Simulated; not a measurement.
# BaCd2As2: a trial structure relaxed

Aim: relax BaCd2As2 from this start, NaSn2As2 type (R-3m, No. 166), and see where it ends.

Program: an electronic-structure code. Level of theory: DFT PBE, scalar-relativistic, plane waves, PAW. These are calculated values, not measurements.

**1. The system as given**

It takes space group R-3m (No. 166, trigonal). The conventional cell has a = 4.186 Å, b = 4.186 Å, c = 28.821 Å, α = 90.00°, β = 90.00°, γ = 120.00°. Around Ba (site symmetry -3m) lie 6 As at 3.22 Å. Cd (site symmetry 3m) is surrounded by 3 As at 2.80 Å. Around As (site symmetry 3m) lie 3 Cd at 2.80 Å and 3 Ba at 3.22 Å.

Coordinates:

```
CELL_PARAMETERS angstrom
2.09304 1.20842 9.60693
-2.09304 1.20842 9.60693
0.00000 -2.41683 9.60693
ATOMIC_POSITIONS crystal
Ba 0.00000 0.00000 0.00000
Cd 0.21030 0.21030 0.21030
Cd 0.78970 0.78970 0.78970
As 0.40740 0.40740 0.40740
As 0.59260 0.59260 0.59260
```

**2. A first look at the start**

File input.yaml:

```yaml
crystal:
  lattice:
    - [2.0930390445, 1.2084166557, 9.6069319514]
    - [-2.0930390445, 1.2084166557, 9.6069319514]
    - [0.0, -2.4168333116, 9.6069319514]
  atoms:
    - { symbol: Ba, position: [0.0, 0.0, 0.0] }
    - { symbol: Cd, position: [0.2103, 0.2103, 0.2103] }
    - { symbol: Cd, position: [0.7897, 0.7897, 0.7897] }
    - { symbol: As, position: [0.4074, 0.4074, 0.4074] }
    - { symbol: As, position: [0.5926, 0.5926, 0.5926] }
basis:
  ecutwfc: 420
kpoints:
  mp_grid: { grid: [6, 6, 6] }
hamiltonian:
  xc: pbe
scf:
  occupations: { method: gaussian, width: 0.1 }
  lower_state_search: "off"
output:
  forces: true
  stress: true
  eigenvalues: true
```

Run with:

```sh
$ dft run input.yaml --threads 1 --pin off --max-ram 2560MiB --backend cpu --events-out ev --progress --plain --runs-dir out
```

The log of the run (excerpt; [...] marks lines left out):

```text
[...]
SCF converged after 8 iterations
Free energy (F): -32171.909761 eV
[...]
E sigma→0 (E₀):  -32171.902915 eV
Entropy (-TS):   -0.013692 eV (-2.738 meV/atom)
Fermi energy:    9.039398 eV
[...]
--- Forces (eV/Å), atoms counted from 1 ---
  atom   1  Ba     0.00000000     0.00000000     0.00000000
  atom   2  Cd     0.00000000    -0.00000000     0.69414947
  atom   3  Cd    -0.00000000     0.00000000    -0.69414947
  atom   4  As     0.00000000    -0.00000000     1.09063176
  atom   5  As    -0.00000000     0.00000000    -1.09063176
[...]
--- Stress (GPa, compression-positive) ---
        2.763816       0.000000       0.000000
        0.000000       2.763816       0.000000
        0.000000       0.000000      -4.330727
  P = ⅓ Tr σ = 0.3990 GPa (3.990 kbar)
--- Band table (eV; the first three rows and the last of 32) ---
[...]
```

It took 30 s on 1 thread of Arm Neoverse N1, shared host; peak memory 0.55 GiB.

The probe gives pressure 0.4 GPa, largest force 1.09 eV/Å, gap on this mesh none (metal). Stress or forces are large, so a loose relaxation on a coarse mesh comes first.

(Part 1 of 3 ends here.)
